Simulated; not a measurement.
# LuZrO3: one candidate of a structure search

The task: take a trial cell of LuZrO3 to zero force and stress.

Method: DFT PBE, scalar-relativistic, plane waves, PAW.

### 1 Starting point

Symmetry: Pmmm, No. 47, orthorhombic system. Conventional cell: a = 3.787 Å, b = 3.910 Å, c = 4.116 Å, α = 90.00°, β = 90.00°, γ = 90.00°. Lu (site symmetry mmm) has 6 O at 1.89 to 2.06 Å as nearest neighbours. Zr (site symmetry mmm) has 12 O at 2.72 to 2.84 Å as nearest neighbours. Around O (site symmetry mmm) lie 2 Lu at 1.89 Å. O (site symmetry mmm) is surrounded by 2 Lu at 2.06 Å and 4 Zr at 2.72 Å. O (site symmetry mmm) has 2 Lu at 1.95 Å and 4 Zr at 2.80 Å as nearest neighbours.

As a file:

```
CELL_PARAMETERS angstrom
3.78735 0.00000 0.00000
0.00000 3.90952 0.00000
0.00000 0.00000 4.11575
ATOMIC_POSITIONS crystal
Lu 0.50000 0.50000 0.50000
Zr 0.00000 0.00000 0.00000
O 0.00000 0.50000 0.50000
O 0.50000 0.50000 0.00000
O 0.50000 0.00000 0.50000
```

The cell is invented: species swapped into a database cell of TiPbO3 (Pmmm, No. 47), with Lu on the Ti sites and Zr on the Pb sites. Its size is a rough estimate.

### 2 Probe: one point on a coarse mesh

input.yaml reads:

```yaml
crystal:
  lattice:
    - [3.7873459, 0.0, 0.0]
    - [0.0, 3.90951834, 0.0]
    - [0.0, 0.0, 4.1157454]
  atoms:
    - { symbol: Lu, position: [0.5, 0.5, 0.5] }
    - { symbol: Zr, position: [0.0, 0.0, 0.0] }
    - { symbol: O, position: [0.0, 0.5, 0.5] }
    - { symbol: O, position: [0.5, 0.5, 0.0] }
    - { symbol: O, position: [0.5, 0.0, 0.5] }
basis:
  ecutwfc: 420
kpoints:
  mp_grid: { grid: [4, 4, 4] }
hamiltonian:
  xc: pbe
scf:
  occupations: { method: gaussian, width: 0.1 }
  lower_state_search: "off"
output:
  forces: true
  stress: true
  eigenvalues: true
```

The run is started by

```
dft run input.yaml --threads 1 --pin off --max-ram 2560MiB --backend cpu --events-out ev --progress --plain --runs-dir out
```

Standard output (excerpt; [...] marks lines left out):

```text
[...]
SCF converged after 9 iterations
Free energy (F): -20619.675783 eV
[...]
E sigma→0 (E₀):  -20619.665060 eV
Entropy (-TS):   -0.021447 eV (-4.289 meV/atom)
Fermi energy:    15.584943 eV
[...]
--- Forces (eV/Å), atoms counted from 1 ---
  atom   1  Lu    -0.00000000     0.00000000     0.00000000
  atom   2  Zr     0.00000000     0.00000000     0.00000000
  atom   3  O     -0.00000000     0.00000000     0.00000000
  atom   4  O      0.00000000     0.00000000     0.00000000
  atom   5  O      0.00000000     0.00000000     0.00000000
[...]
--- Stress (GPa, compression-positive) ---
       55.305098       0.000000       0.000000
        0.000000      38.890099       0.000000
        0.000000       0.000000      17.688842
  P = ⅓ Tr σ = 37.2947 GPa (372.947 kbar)
--- Band table (eV; the first three rows and the last of 27) ---
[...]
```

Wall time 4.7 s (1 thread of Arm Neoverse V1, shared host); peak memory 0.36 GiB.

The probe gives pressure 37.3 GPa, largest force 0.00 eV/Å, gap on this mesh none (metal). A cheap, loose relaxation comes first.

### 3 A loose first relaxation

input.yaml: that of step 2 with these lines changed.

```diff
@@ -24 +24,6 @@
   eigenvalues: true
+relax:
+  adjacent_minimum: "off"
+  f_tol: 0.04
+  max_steps: 70
+  cell: { stress_tol: 0.4 }
```

The run is started by

```
dft run input.yaml --threads 1 --pin off --max-ram 2560MiB --backend cpu --events-out ev --progress --plain --runs-dir out
```

Standard output:

```text
Warning: RAYON_NUM_THREADS=1 ignored (pool sized by the plan → 1); use --threads N
Engine: dft, aarch64-unknown-linux-gnu
Pseudopotentials: kind: paw
Pseudopotential: Lu, paw, valence charge 25, recommended cutoff 420 eV (normal), Lu.paw
Pseudopotential: Zr, paw, valence charge 12, recommended cutoff 420 eV (normal), Zr.paw
Pseudopotential: O, paw, valence charge 6, recommended cutoff 420 eV (normal), O.paw
Functional definition: PBE
  parameter kappa = 0.804
  parameter beta = 0.06672455060314922
  exchange = pbe_x(kappa = kappa, mu = beta*pi^2/3)
  correlation = pbe_c(beta = beta)
Crystal: 5 atoms, lattice volume = 60.941 Å³
Basis set: ecut = 420 eV, 1189 PW (Γ), exchange–correlation on 54×54×60 points (8 copies of the dense FFT grid, shifted against one another)
Bands: 33, of which v1, the nominal top of the filled ones, is band 28 counted from 1 (27 counted from 0)
Symmetry: 8 space group operations
Space group: Pmmm (ITA 47), of the structure as read, at distance tolerance 3.9e-5 Å
k-points: 27 of 64
Non-local potential: Lu, projectors of the file, l = 0: 3, l = 1: 2, l = 2: 2, l = 3: 3
Non-local potential: Zr, projectors of the file, l = 0: 3, l = 1: 2, l = 2: 2, l = 3: 2
Non-local potential: O, projectors of the file, l = 0: 2, l = 1: 2, l = 2: 1
PAW form: soft (Blöchl's): semilocal exchange-correlation on the pseudo side does not see the compensation charge
PAW one-centre angular grid: Lu, 590 points (default); XC on 64 Gauss nodes
PAW one-centre angular grid: Zr, 590 points (default); XC on 64 Gauss nodes
PAW one-centre angular grid: O, 110 points (default); XC on 64 Gauss nodes
Initial density: superposition of atomic densities (neutral atoms: chi_scale 0, normalization atom), corrected by the library's trained network
Initial wavefunctions: pseudopotential atomic-orbital guess
Functional: x = pbe(κ = 0.804, μ = 0.2195149727645171), c = pbe(β = 0.06672455060314922)
SCF iter   1: F=—  HF=-20619.700099 eV  |F-HF|=—  |Δ(HF+E_count)|=         —  Δρ=1.66e-2  dr2=1.42e-1  ethr=1.77e-3  ⟨swp⟩=6.4  Hψ=4470  notcnv=0
preconditioner: auto → Kerker (q_TF=auto, 2.682 Å⁻¹)  [metal: Δε(μ)=0.004 eV  Ē_g=12.241 eV  σ=0.100 eV  W_gap=0.02  n_scr=18 (ndim 8)  ℏωp=34.0 eV  f_vac=0.000  D(μ)=5.20/eV (n_scr^D=72)]
SCF iter   2: F=—  HF=-20619.678587 eV  |F-HF|=—  |Δ(HF+E_count)|=   2.15e-2  Δρ=6.82e-3  dr2=2.57e-2  ethr=2.58e-4  ⟨swp⟩=2.5  Hψ=1896  notcnv=0  defer=4
SCF iter   3: F=—  HF=-20619.676198 eV  |F-HF|=—  |Δ(HF+E_count)|=   2.39e-3  Δρ=3.81e-3  dr2=9.47e-3  ethr=4.68e-5  ⟨swp⟩=1.9  Hψ=1127  notcnv=0  defer=4
SCF iter   4: F=—  HF=-20619.675399 eV  |F-HF|=—  |Δ(HF+E_count)|=   7.99e-4  Δρ=1.10e-3  dr2=1.01e-3  ethr=1.72e-5  ⟨swp⟩=2.4  Hψ=1544  notcnv=0  defer=4
SCF iter   5: F=—  HF=-20619.675449 eV  |F-HF|=—  |Δ(HF+E_count)|=   5.00e-5  Δρ=4.17e-4  dr2=1.28e-4  ethr=1.84e-6  ⟨swp⟩=2.5  Hψ=1572  notcnv=0  defer=4
SCF iter   6: F=—  HF=-20619.675444 eV  |F-HF|=—  |Δ(HF+E_count)|=   4.95e-6  Δρ=1.08e-4  dr2=7.74e-6  ethr=2.33e-7  ⟨swp⟩=2.1  Hψ=1539  notcnv=0  defer=4
SCF iter   7: F=—  HF=-20619.675783 eV  |F-HF|=—  |Δ(HF+E_count)|=   3.40e-4  Δρ=5.52e-5  dr2=1.67e-6  ethr=1.41e-8  ⟨swp⟩=3.0  Hψ=1817  notcnv=0  defer=4
SCF iter   8: F=—  HF=-20619.675783 eV  |F-HF|=—  |Δ(HF+E_count)|=   2.61e-7  Δρ=1.69e-5  dr2=1.55e-7  ethr=3.04e-9  ⟨swp⟩=2.4  Hψ=1846  notcnv=0  defer=4
SCF iter   9: F=-20619.675783 eV  HF=-20619.675783 eV  |F-HF|=4.74e-8  |Δ(HF+E_count)|=   3.09e-8  Δρ=6.48e-6  dr2=2.83e-8  ethr=1.82e-10  ⟨swp⟩=9.9  Hψ=5509  notcnv=0
SCF 1 converged in 9 iterations: F = -20619.675783 eV  dr2 = 2.83e-8
relax step   1: F+E_penalty+E_count = -20619.67578312 eV  Δ(F+E_penalty+E_count) = +0.000e0 eV  max|allowed force component| = 2.035e-29 eV/Å  Δτ_max = 0.0000 Å  P = +37.295 GPa  Ω = 60.941 Å³  (9 SCF iters, dr2 threshold 1.00e-7 eV, accepted)
Crystal: 5 atoms, lattice volume = 67.516 Å³
Basis set: ecut = 420 eV, 1327 PW (Γ), exchange–correlation on 54×54×60 points (8 copies of the dense FFT grid, shifted against one another)
Initial density: handed on by an earlier stage of this run
Initial wavefunctions: those handed on with the density
iter 1 solved again at ethr=4.62e-4 eV; its pass at ethr=3.10e-3 eV (dr2=2.54e-1 eV) is discarded
SCF iter   1: F=—  HF=-20620.822077 eV  |F-HF|=—  |Δ(HF+E_count)|=         —  Δρ=1.83e-2  dr2=2.57e-1  ethr=4.62e-4  ⟨swp⟩=2.0  Hψ=6657  notcnv=0
preconditioner: auto → Kerker (q_TF=auto, 2.637 Å⁻¹)  [metal: Δε(μ)=0.042 eV  Ē_g=11.650 eV  σ=0.100 eV  W_gap=0.23  n_scr=18 (ndim 8)  ℏωp=32.3 eV  f_vac=0.001  D(μ)=5.36/eV (n_scr^D=72)]
SCF iter   2: F=—  HF=-20620.785308 eV  |F-HF|=—  |Δ(HF+E_count)|=   3.68e-2  Δρ=9.81e-3  dr2=9.67e-2  ethr=4.62e-4  ⟨swp⟩=2.7  Hψ=1155  notcnv=0
SCF iter   3: F=—  HF=-20620.772558 eV  |F-HF|=—  |Δ(HF+E_count)|=   1.28e-2  Δρ=3.72e-3  dr2=9.34e-3  ethr=1.76e-4  ⟨swp⟩=2.5  Hψ=1656  notcnv=0  defer=2
SCF iter   4: F=—  HF=-20620.769492 eV  |F-HF|=—  |Δ(HF+E_count)|=   3.07e-3  Δρ=1.65e-3  dr2=4.53e-3  ethr=1.70e-5  ⟨swp⟩=3.1  Hψ=2134  notcnv=0  defer=4
SCF iter   5: F=—  HF=-20620.768662 eV  |F-HF|=—  |Δ(HF+E_count)|=   8.30e-4  Δρ=1.18e-3  dr2=6.79e-4  ethr=8.24e-6  ⟨swp⟩=2.6  Hψ=1711  notcnv=0  defer=4
SCF iter   6: F=—  HF=-20620.768580 eV  |F-HF|=—  |Δ(HF+E_count)|=   8.22e-5  Δρ=3.62e-4  dr2=7.29e-5  ethr=1.23e-6  ⟨swp⟩=3.0  Hψ=1889  notcnv=0  defer=4
SCF iter   7: F=—  HF=-20620.769137 eV  |F-HF|=—  |Δ(HF+E_count)|=   5.57e-4  Δρ=8.04e-5  dr2=3.47e-6  ethr=1.33e-7  ⟨swp⟩=3.1  Hψ=2261  notcnv=0  defer=4
SCF iter   8: F=—  HF=-20620.769137 eV  |F-HF|=—  |Δ(HF+E_count)|=   5.79e-7  Δρ=5.05e-5  dr2=1.35e-6  ethr=6.32e-9  ⟨swp⟩=3.1  Hψ=2218  notcnv=0  defer=4
SCF iter   9: F=—  HF=-20620.769137 eV  |F-HF|=—  |Δ(HF+E_count)|=   3.00e-8  Δρ=3.90e-5  dr2=7.27e-7  ethr=2.45e-9  ⟨swp⟩=2.6  Hψ=1813  notcnv=0  defer=4
SCF iter  10: F=-20620.769137 eV  HF=-20620.769137 eV  |F-HF|=1.89e-8  |Δ(HF+E_count)|=   1.43e-7  Δρ=5.52e-6  dr2=1.82e-8  ethr=9.09e-10  ⟨swp⟩=10.0  Hψ=5356  notcnv=0
SCF 2 converged in 10 iterations: F = -20620.769137 eV  dr2 = 1.82e-8
relax step   2: F+E_penalty+E_count = -20620.76913717 eV  Δ(F+E_penalty+E_count) = -1.093e0 eV  max|allowed force component| = 5.840e-28 eV/Å  Δτ_max = 0.0000 Å  P = +11.441 GPa  Ω = 67.516 Å³  energy of the carried Pulay correction = -2.445e-2 eV  (10 SCF iters, dr2 threshold 5.00e-7 eV, accepted)
Crystal: 5 atoms, lattice volume = 70.794 Å³
Basis set: ecut = 420 eV, 1359 PW (Γ), exchange–correlation on 54×54×60 points (8 copies of the dense FFT grid, shifted against one another)
iter 1 solved again at ethr=1.64e-4 eV; its pass at ethr=3.10e-3 eV (dr2=9.02e-2 eV) is discarded
SCF iter   1: F=—  HF=-20620.974926 eV  |F-HF|=—  |Δ(HF+E_count)|=         —  Δρ=1.03e-2  dr2=9.08e-2  ethr=1.64e-4  ⟨swp⟩=2.0  Hψ=6355  notcnv=0
preconditioner: auto → Kerker (q_TF=auto, 2.616 Å⁻¹)  [metal: Δε(μ)=0.008 eV  Ē_g=11.565 eV  σ=0.100 eV  W_gap=0.04  n_scr=18 (ndim 8)  ℏωp=31.5 eV  f_vac=0.000  D(μ)=5.84/eV (n_scr^D=80)]
SCF iter   2: F=—  HF=-20620.960990 eV  |F-HF|=—  |Δ(HF+E_count)|=   1.39e-2  Δρ=5.77e-3  dr2=3.41e-2  ethr=1.64e-4  ⟨swp⟩=1.3  Hψ=907  notcnv=0
SCF iter   3: F=—  HF=-20620.958185 eV  |F-HF|=—  |Δ(HF+E_count)|=   2.80e-3  Δρ=4.06e-3  dr2=7.99e-3  ethr=6.20e-5  ⟨swp⟩=2.5  Hψ=1573  notcnv=0
SCF iter   4: F=—  HF=-20620.956802 eV  |F-HF|=—  |Δ(HF+E_count)|=   1.38e-3  Δρ=1.92e-3  dr2=2.85e-3  ethr=1.45e-5  ⟨swp⟩=3.0  Hψ=2020  notcnv=0
SCF iter   5: F=—  HF=-20620.956606 eV  |F-HF|=—  |Δ(HF+E_count)|=   1.96e-4  Δρ=1.74e-3  dr2=1.81e-3  ethr=5.17e-6  ⟨swp⟩=2.4  Hψ=1812  notcnv=0
SCF iter   6: F=—  HF=-20620.956360 eV  |F-HF|=—  |Δ(HF+E_count)|=   2.46e-4  Δρ=1.13e-3  dr2=7.30e-4  ethr=3.29e-6  ⟨swp⟩=2.0  Hψ=1313  notcnv=0
SCF iter   7: F=—  HF=-20620.956253 eV  |F-HF|=—  |Δ(HF+E_count)|=   1.07e-4  Δρ=3.46e-4  dr2=5.88e-5  ethr=1.33e-6  ⟨swp⟩=3.0  Hψ=1715  notcnv=0
SCF iter   8: F=—  HF=-20620.956855 eV  |F-HF|=—  |Δ(HF+E_count)|=   6.03e-4  Δρ=7.43e-5  dr2=2.77e-6  ethr=1.07e-7  ⟨swp⟩=3.0  Hψ=2132  notcnv=0
SCF iter   9: F=—  HF=-20620.956855 eV  |F-HF|=—  |Δ(HF+E_count)|=   4.68e-8  Δρ=5.66e-5  dr2=1.73e-6  ethr=5.03e-9  ⟨swp⟩=3.1  Hψ=2308  notcnv=0
SCF iter  10: F=-20620.956855 eV  HF=-20620.956855 eV  |F-HF|=5.45e-8  |Δ(HF+E_count)|=   2.71e-7  Δρ=1.20e-5  dr2=8.16e-8  ethr=9.09e-10  ⟨swp⟩=8.1  Hψ=6100  notcnv=0
SCF 3 converged in 10 iterations: F = -20620.956855 eV  dr2 = 8.16e-8
relax step   3: F+E_penalty+E_count = -20620.95685503 eV  Δ(F+E_penalty+E_count) = -1.877e-1 eV  max|allowed force component| = 6.307e-28 eV/Å  Δτ_max = 0.0000 Å  P = +2.052 GPa  Ω = 70.794 Å³  energy of the carried Pulay correction = -3.557e-2 eV  (10 SCF iters, dr2 threshold 5.00e-7 eV, accepted)
[... 13 lines left out ...]
relax step   4: F+E_penalty+E_count = -20620.97360846 eV  Δ(F+E_penalty+E_count) = -1.675e-2 eV  max|allowed force component| = 2.524e-30 eV/Å  Δτ_max = 0.0000 Å  P = -0.153 GPa  Ω = 71.635 Å³  energy of the carried Pulay correction = -3.817e-2 eV  (8 SCF iters, dr2 threshold 5.00e-7 eV, accepted)
[... 12 lines left out ...]
relax step   5: F+E_penalty+E_count = -20621.07636685 eV  Δ(F+E_penalty+E_count) = -1.028e-1 eV  max|allowed force component| = 2.019e-29 eV/Å  Δτ_max = 0.0000 Å  P = +1.793 GPa  Ω = 71.635 Å³  stress off target by 2.65e0 GPa  SCF on the basis re-selected at this cell (its energy is not comparable with the rows above)  (7 SCF iters)
[... 12 lines left out ...]
relax step   6: F+E_penalty+E_count = -20621.07974469 eV  Δ(F+E_penalty+E_count) = -3.378e-3 eV  max|allowed force component| = 5.547e-28 eV/Å  Δτ_max = 0.0000 Å  P = +0.196 GPa  Ω = 72.420 Å³  energy of the carried Pulay correction = -2.804e-3 eV  (7 SCF iters, dr2 threshold 5.00e-7 eV, accepted)
iter 1 solved again at ethr=2.25e-7 eV; its pass at ethr=3.10e-3 eV (dr2=1.24e-4 eV) is discarded
SCF iter   1: F=—  HF=-20621.083425 eV  |F-HF|=—  |Δ(HF+E_count)|=         —  Δρ=1.16e-4  dr2=1.92e-6  ethr=2.25e-7  ⟨swp⟩=4.1  Hψ=7490  notcnv=0
preconditioner: auto → Kerker (q_TF=auto, 2.606 Å⁻¹)  [metal: Δε(μ)=0.060 eV  Ē_g=11.615 eV  σ=0.100 eV  W_gap=0.33  n_scr=18 (ndim 8)  ℏωp=31.2 eV  f_vac=0.000  D(μ)=6.16/eV (n_scr^D=80)]
SCF iter   2: F=—  HF=-20621.082749 eV  |F-HF|=—  |Δ(HF+E_count)|=   6.76e-4  Δρ=5.57e-5  dr2=3.14e-7  ethr=3.50e-9  ⟨swp⟩=3.0  Hψ=2320  notcnv=0
SCF iter   3: F=—  HF=-20621.082752 eV  |F-HF|=—  |Δ(HF+E_count)|=   3.00e-6  Δρ=2.05e-5  dr2=8.06e-8  ethr=5.71e-10  ⟨swp⟩=2.0  Hψ=1634  notcnv=0
SCF iter   4: F=—  HF=-20621.082753 eV  |F-HF|=—  |Δ(HF+E_count)|=   3.19e-7  Δρ=6.81e-6  dr2=1.72e-8  ethr=1.47e-10  ⟨swp⟩=2.5  Hψ=1865  notcnv=0
SCF iter   5: F=—  HF=-20621.082753 eV  |F-HF|=—  |Δ(HF+E_count)|=   1.96e-8  Δρ=2.36e-6  dr2=5.23e-9  ethr=3.12e-11  ⟨swp⟩=2.0  Hψ=1621  notcnv=0
SCF iter   6: F=-20621.082753 eV  HF=-20621.082753 eV  |F-HF|=2.58e-10  |Δ(HF+E_count)|=   1.27e-9  Δρ=7.17e-7  dr2=7.82e-10  ethr=5.82e-12  ⟨swp⟩=6.4  Hψ=4634  notcnv=0
SCF 7 converged in 6 iterations: F = -20621.082753 eV  dr2 = 7.82e-10
relax step   7: F+E_penalty+E_count = -20621.08275264 eV  Δ(F+E_penalty+E_count) = -3.008e-3 eV  max|allowed force component| = 5.670e-28 eV/Å  Δτ_max = 0.0000 Å  P = +0.218 GPa  Ω = 72.420 Å³  stress off target by 3.15e-1 GPa  SCF on the basis re-selected at this cell (its energy is not comparable with the rows above)  (6 SCF iters)
basis re-selected at this cell: Δ(F+E_penalty+E_count) = -3.008e-3 eV, ΔP = +0.023 GPa vs the last step (what re-selecting the basis moved, of the pressure what is left beyond the Pulay correction that the steps carried, after the strain that the cell walked since its last selection, with what the two solves' SCF thresholds leave and, on support functions, any second-order correction that the steps lacked; it is no measure of the basis error at this ecutwfc). This SCF's stress stands 3.15e-1 GPa from its target on what of the cell is left free (relax.cell.stress_tol is 4.00e-1 GPa) and its largest allowed force component is 5.67e-28 eV/Å (relax.f_tol is 4.00e-2 eV/Å): within both
SCF converged after 6 iterations
Free energy (F): -20621.082753 eV
Harris-Foulkes:  -20621.082753 eV  (|F-HF|=2.58e-10)
Internal energy: -20621.051950 eV  (E = F + TS)
E sigma→0 (E₀):  -20621.067351 eV
Entropy (-TS):   -0.030802 eV (-6.160 meV/atom)
Fermi energy:    12.341837 eV
--- Per-component energies (eV) ---
  E_band       = -64.983731
  E_kinetic    = 1276.131606
  E_local      = -9153.526935  (includes V_loc(G=0)·N_el)
  E_nonlocal   = 800.212156
  E_hartree    = 3790.122998
  E_xc         = -601.554032
  E_vxc        = -732.054761  (∫ρ·V_xc dr)
  E_paw        = -10802.118799  (= ΣΔE_a)
  E_vpaw       = 163.999445  (= ΣTr[D̂ρ^β])
  E_aug_tail   = 0.007504  (compensation charges beyond the density's cutoff)
  E_ewald      = -5930.326449
  E_smearing   = -0.030802  (= −TS)
  E_closure    = -0.000000  (closes the sum)
  Σ components = -20621.082753   (vs F -20621.082753, Δ=0.00e0)
--- Forces (eV/Å), atoms counted from 1 ---
  atom   1  Lu    -0.00000000     0.00000000     0.00000000
  atom   2  Zr     0.00000000     0.00000000     0.00000000
  atom   3  O     -0.00000000     0.00000000     0.00000000
  atom   4  O      0.00000000     0.00000000     0.00000000
  atom   5  O     -0.00000000     0.00000000     0.00000000
  max |Σ_I F_I| component: 9.51e-28 eV/Å
--- Stress (GPa, compression-positive) ---
        0.315495       0.000000       0.000000
        0.000000       0.200730       0.000000
        0.000000       0.000000       0.138707
  P = ⅓ Tr σ = 0.2183 GPa (2.183 kbar)
--- Band table (eV; the first three rows and the last of 27) ---
  k-point 0: bands = ["-41.2649", "-39.3109", "-17.1632", "-17.1627", "-17.1619", "-12.3768", "-12.3761", "-12.3757", "-6.3235", "-5.6895", "-5.6895", "8.4200", "8.4211", "8.4232", "8.9220", "8.9224", "8.9231", "9.1585", "9.1589", "9.1596", "10.0592", "10.5209", "10.5217", "10.5221", "11.4951", "11.4974", "11.5017", "11.5084", "11.5118", "12.2697", "12.2718", "12.2730", "12.3837"]
  k-point 1: bands = ["-41.2641", "-39.3105", "-17.1788", "-17.1609", "-17.1600", "-12.6116", "-12.3735", "-12.3728", "-6.1278", "-5.6763", "-5.1863", "7.8811", "8.2985", "8.3001", "8.4137", "8.4356", "8.6479", "8.6488", "9.1592", "9.1600", "10.0483", "10.2844", "10.2846", "10.3439", "10.6230", "11.4159", "11.4199", "11.9762", "12.3857", "12.4122", "13.0386", "13.0407", "13.7170"]
  k-point 2: bands = ["-41.2632", "-39.3100", "-17.1942", "-17.1590", "-17.1582", "-12.8207", "-12.3702", "-12.3695", "-6.0377", "-5.6630", "-4.5426", "7.2945", "7.5399", "8.0593", "8.1775", "8.1783", "8.4019", "8.4034", "9.1609", "9.1617", "10.0380", "10.1535", "10.1535", "10.2939", "10.3225", "11.3686", "11.3726", "12.5209", "12.5653", "13.0366", "13.7019", "13.7041", "16.2047"]
  k-point 26: bands = ["-41.2601", "-39.3079", "-17.1842", "-17.1838", "-17.1832", "-12.8018", "-12.7992", "-12.7977", "-4.5113", "-4.5084", "-4.5031", "6.7268", "6.7274", "6.7287", "6.9240", "7.5491", "7.5519", "10.0295", "10.0718", "10.0718", "10.0718", "10.0984", "10.0986", "10.0988", "10.2388", "10.2410", "10.2423", "12.3105", "12.3118", "12.3125", "13.0718", "13.0743", "15.2070"]
--- Relaxed structure (5 steps of the walk, 5 accepted, 2 SCFs on fresh bases) ---
  F+E_penalty+E_count = -20621.08275264 eV   max|allowed force component| = 5.670e-28 eV/Å   (the final SCF, on the basis selected at the relaxed cell)
  cell:  # Å, volume = 72.4201 Å³
    - [4.166559518656922, 0.0, 0.0]
    - [0.0, 4.168545697904285, 0.0]
    - [0.0, 0.0, 4.169621976530844]
  atoms:
    - { symbol: Lu, position: [0.5, 0.5, 0.5000000000000001] }
    - { symbol: Zr, position: [-4.767347294217392e-37, 0.0, 0.0] }
    - { symbol: O, position: [3.178231529478262e-37, 0.5, 0.5000000000000001] }
    - { symbol: O, position: [0.5, 0.5, 0.0] }
    - { symbol: O, position: [0.5, 0.0, 0.5000000000000001] }
```

Run time: 39 s. Hardware: 1 thread of Arm Neoverse V1, shared host; peak memory 0.39 GiB.

Step by step:

```
step  energy from step 1 (eV/cell)  largest force component (eV/Å)  pressure (GPa)  volume (Å³)
   1                        0.0000                          0.0000           37.29        60.94
   2                       -1.0934                          0.0000           11.44        67.52
   3                       -1.2811                          0.0000            2.05        70.79
   4                       -1.2978                          0.0000           -0.15        71.63
   5                       -1.4006                          0.0000            1.79        71.63
   6                       -1.4040                          0.0000            0.20        72.42
   7                       -1.4070                          0.0000            0.22        72.42
```

Step 1 is the start. Steps 5, 7 each repeat the geometry before them on a plane-wave basis chosen anew, so the energy can jump there without any move.

|  | before | after | change |
| --- | --- | --- | --- |
| a (Å) | 3.787 | 4.167 | +10.0 % |
| b (Å) | 3.910 | 4.169 | +6.6 % |
| c (Å) | 4.116 | 4.170 | +1.3 % |
| volume (Å³/atom) | 12.19 | 14.48 | +18.8 % |
| shortest distance (Å) | 1.894 | 2.083 | +10.0 % |
| space group (0.01 Å) | Pmmm | Pm-3m | changed |

Forces and stress were held to the start's 8 operations: a distortion of lower symmetry was not tested.

(Part 1 of 2 ends here.)
